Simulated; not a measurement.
# SbRu2: one candidate of a structure search, part 2 of 2

Aim: relax a trial structure of SbRu2 and see where it ends.

DFT PBE, scalar-relativistic, plane waves, PAW.

## Step 4: Relaxation on the finer mesh

The end of the coarse run is made exact in the group found at a tolerance of 0.06 Å and reduced to its primitive cell.

The input, input.yaml:

```yaml
crystal:
  lattice:
    - [0.0, 3.7257244004, 3.7257244004]
    - [3.7257244004, 0.0, 3.7257244004]
    - [3.7257244004, 3.7257244004, 0.0]
  atoms:
    - { symbol: Sb, position: [0.0, 0.0, 0.0] }
    - { symbol: Sb, position: [0.25, 0.25, 0.25] }
    - { symbol: Ru, position: [0.625, 0.625, 0.625] }
    - { symbol: Ru, position: [0.125, 0.625, 0.625] }
    - { symbol: Ru, position: [0.625, 0.625, 0.125] }
    - { symbol: Ru, position: [0.625, 0.125, 0.625] }
basis:
  ecutwfc: 420
kpoints:
  mp_grid: { grid: [10, 10, 10] }
hamiltonian:
  xc: pbe
scf:
  occupations: { method: gaussian, width: 0.1 }
output:
  forces: true
  stress: true
  eigenvalues: true
  write_density: true
  write_potential: true
  elf: true
  volumetric_format: npy
relax:
  adjacent_minimum: "off"
  f_tol: 0.01
  max_steps: 80
  cell: { stress_tol: 0.05 }
```

The run is started by

```sh
dft run input.yaml --threads 1 --pin off --max-ram 2048MiB --backend cpu --events-out ev --progress --plain --runs-dir out
```

Log, shortened:

```text
Warning: RAYON_NUM_THREADS=1 ignored (pool sized by the plan → 1); use --threads N
[...]
Pseudopotentials: kind: paw
Pseudopotential: Sb, paw, valence charge 15, recommended cutoff 420 eV (normal), Sb.paw
Pseudopotential: Ru, paw, valence charge 16, recommended cutoff 420 eV (normal), Ru.paw
Functional definition: PBE
[...]
Crystal: 6 atoms, lattice volume = 103.434 Å³
Basis set: ecut = 420 eV, 2085 PW (Γ), exchange–correlation on 72×72×72 points (8 copies of the dense FFT grid, shifted against one another)
Bands: 57, of which v1, the nominal top of the filled ones, is band 47 counted from 1 (46 counted from 0)
Symmetry: 48 space group operations
Space group: Fd-3m (ITA 227), of the structure as read, at distance tolerance 4.7e-5 Å
k-points: 47 of 1000
[...]
SCF iter   1: F=—  HF=-36480.539422 eV  |F-HF|=—  |Δ(HF+E_count)|=         —  Δρ=5.43e-3  dr2=1.06e-2  ethr=1.77e-3  ⟨swp⟩=5.9  Hψ=9541  notcnv=0
[...]
        0.000000       0.000000      -0.003837
  P = ⅓ Tr σ = -0.0038 GPa (-0.038 kbar)
--- Band table (eV; the first three rows and the last of 47) ---
[...]
--- Relaxed structure (3 steps of the walk, 2 accepted, 1 SCFs on fresh bases) ---
  F+E_penalty+E_count = -36480.54094197 eV   max|allowed force component| = 8.327e-17 eV/Å   (the final SCF, on the basis selected at the relaxed cell)
  cell:  # Å, volume = 103.0750 Å³
    - [-2.4203017156254057e-34, 3.7214126398053486, 3.7214126398053486]
    - [3.7214126398053486, -1.7196880611022619e-34, 3.7214126398053486]
    - [3.7214126398053486, 3.7214126398053486, 1.9107645123358467e-35]
  atoms:
    - { symbol: Sb, position: [-1.0650414653330414e-34, 1.0511310859669896e-34, 3.1836819871657574e-35] }
    - { symbol: Sb, position: [0.24999999999999997, 0.24999999999999997, 0.24999999999999997] }
    - { symbol: Ru, position: [0.625, 0.625, 0.625] }
    - { symbol: Ru, position: [0.12499999999999989, 0.625, 0.625] }
    - { symbol: Ru, position: [0.625, 0.625, 0.12499999999999989] }
    - { symbol: Ru, position: [0.625, 0.12499999999999989, 0.625] }
```

Run time: 65 s. Hardware: 1 thread of Arm Neoverse V2, shared host; peak memory 0.5 GiB.

Relaxation path:

```csv
step,E - E(step 1) (eV/cell),largest force component (eV/Å),pressure (GPa),volume (Å³)
1,0.0000,0.0000,-0.62,103.43
2,0.0001,0.0000,0.80,102.61
3,-0.0008,0.0000,-0.01,103.08
4,-0.0007,0.0000,0.00,103.08
```

Step 1 is the start. Step 4 repeats the geometry before it on a plane-wave basis chosen anew for that cell, so its energy need not be comparable with the rows above. Step 2 was tried and not accepted.

Lengths and angles in the start's conventional setting:

|  | before | after | change |
| --- | --- | --- | --- |
| a (Å) | 7.451 | 7.443 | -0.1 % |
| b (Å) | 7.451 | 7.443 | -0.1 % |
| c (Å) | 7.451 | 7.443 | -0.1 % |
| volume (Å³/atom) | 17.24 | 17.18 | -0.3 % |
| shortest distance (Å) | 2.634 | 2.631 | -0.1 % |
| space group (0.01 Å) | Fd-3m | Fd-3m | same |

The run keeps the 48 symmetry operations of the start, so it could not have lowered the symmetry.

Axes a, b and c in the maps are those of this run's conventional cell (a, b, c = 7.443, 7.443, 7.443 Å).

Density in a lattice plane of the grid's cell (edges 7.44 and 7.44 Å, at 0.125 of the third edge), which holds Ru.

Values in e/Å³, 12 rows by 12 columns:
```
0.39 0.29 0.21 0.81 7.21 7.07 0.73 0.24 0.21 0.19 0.16 0.24
0.19 0.21 0.24 0.83 6.99 7.21 0.71 0.21 0.29 0.38 0.24 0.16
0.25 0.81 0.83 0.44 0.83 0.81 0.25 0.19 0.38 0.67 0.38 0.19
0.71 7.20 7.00 0.83 0.24 0.21 0.19 0.16 0.24 0.38 0.29 0.21
0.73 7.07 7.20 0.81 0.21 0.29 0.39 0.24 0.16 0.19 0.21 0.24
0.42 0.73 0.71 0.25 0.19 0.39 0.72 0.39 0.19 0.25 0.71 0.73
0.73 0.24 0.21 0.19 0.16 0.24 0.39 0.29 0.21 0.81 7.21 7.07
0.71 0.21 0.29 0.38 0.24 0.16 0.19 0.21 0.24 0.83 6.99 7.21
0.25 0.19 0.38 0.67 0.38 0.19 0.25 0.81 0.83 0.44 0.83 0.81
0.19 0.16 0.24 0.38 0.29 0.21 0.71 7.20 7.00 0.83 0.24 0.21
0.39 0.24 0.16 0.19 0.21 0.24 0.73 7.07 7.20 0.81 0.21 0.29
0.72 0.39 0.19 0.25 0.71 0.73 0.42 0.73 0.71 0.25 0.19 0.39
```
Columns run along the first of these edges and rows up along the second, over one cell in 12 and 12 even steps from the bottom left corner. Atoms in the plane (fractional): Ru at (0.12, 0.62), Ru at (0.62, 0.12), Ru at (0.37, 0.88), Ru at (0.88, 0.37).

ELF in the same plane.

Ten even steps from '0' (0.20) to '9' (0.66):
```
333320159995111001100123
344310298388201223210012
232210298488201343321001
110011148995002333332100
002321112320012333333321
059984111001100123333320
288489201223210012334310
288389201344321001232210
159995102333332100110011
111210012333333321001211
111001100123333320159995
201223210012344310298388
201343321001232210298488
002333332100110011148995
012333333321002321112320
100123333320059984111001
210012334310288489201223
321001232210288389201344
332100110011159995102333
333321001211111210012333
```
Columns run along the first of these edges and rows up along the second, over one cell in 24 and 20 even steps from the bottom left corner. Atoms in the plane (fractional): Ru at (0.12, 0.62), Ru at (0.62, 0.12), Ru at (0.37, 0.88), Ru at (0.88, 0.37).

Both are smooth fields of the valence electrons: close to the nuclei they are not physical.

## Step 5: A further run, with the input changed

The input, input.yaml:

```yaml
crystal:
  lattice:
    - [0.0, 3.7214126398, 3.7214126398]
    - [3.7214126398, 0.0, 3.7214126398]
    - [3.7214126398, 3.7214126398, 0.0]
  atoms:
    - { symbol: Sb, position: [0.0, 0.0, 0.0] }
    - { symbol: Sb, position: [0.25, 0.25, 0.25] }
    - { symbol: Ru, position: [0.625, 0.625, 0.625] }
    - { symbol: Ru, position: [0.125, 0.625, 0.625] }
    - { symbol: Ru, position: [0.625, 0.625, 0.125] }
    - { symbol: Ru, position: [0.625, 0.125, 0.625] }
basis:
  ecutwfc: 420
kpoints:
  mp_grid: { grid: [10, 10, 10] }
hamiltonian:
  xc: pbe
scf:
  occupations: { method: tetrahedron }
  algorithm: direct_min
output:
  forces: true
  eigenvalues: true
  stress: true
```

The run is started by

```sh
dft run input.yaml --threads 1 --pin off --max-ram 2048MiB --backend cpu --events-out ev --progress --plain --runs-dir out
```

Log:

```text
Error: inconsistent input (scf.algorithm, scf.occupations.method): direct minimisation with tetrahedron occupations — the free energy that is minimised is that of smeared or fixed occupations, and a tetrahedron fill has neither; use a smearing scheme or fixed occupations, or the default algorithm without scf.convergence.dm_fallback
```

Wall time 0.02 s (1 thread of Arm Neoverse V2, shared host); peak memory 0.03 GiB.

## Step 6: Reading the log

Nothing was computed: the input was turned down at the start. It says: «inconsistent input (scf.algorithm, scf.occupations.method): direct minimisation with tetrahedron occupations — the free energy that is minimised is that of smeared or fixed occupations, and a tetrahedron fill has neither ...»

In the input, scf.occupations.method is tetrahedron; scf.algorithm is direct_min. The combination asked for isn't defined or isn't served.

The cure: delete scf.algorithm (the default then holds) and set scf.occupations.method to gaussian.

## Step 7: Results

What follows sums up all 2 parts. Changes of volume or cell count from the first structure of part 1.

| quantity | value |
| --- | --- |
| symmetry at the end (tolerance 0.05 Å) | space group Fd-3m (No. 227) |
| conventional cell | a = 7.443 Å, b = 7.443 Å, c = 7.443 Å, α = 90.00°, β = 90.00°, γ = 90.00° |
| volume | 17.18 Å³/atom |
| energy over the elements | +0.54 eV/atom |
| gap on the mesh | none (metal) |

What this shows: The space group Fd-3m (No. 227) is kept, and the volume per atom shrinks by 8.6 % from the first guess. With a positive formation energy it can't be a ground state. No finished test with a distortion of lower symmetry is shown, so the end may be a saddle point. Spin-orbit coupling is left out for Sb.
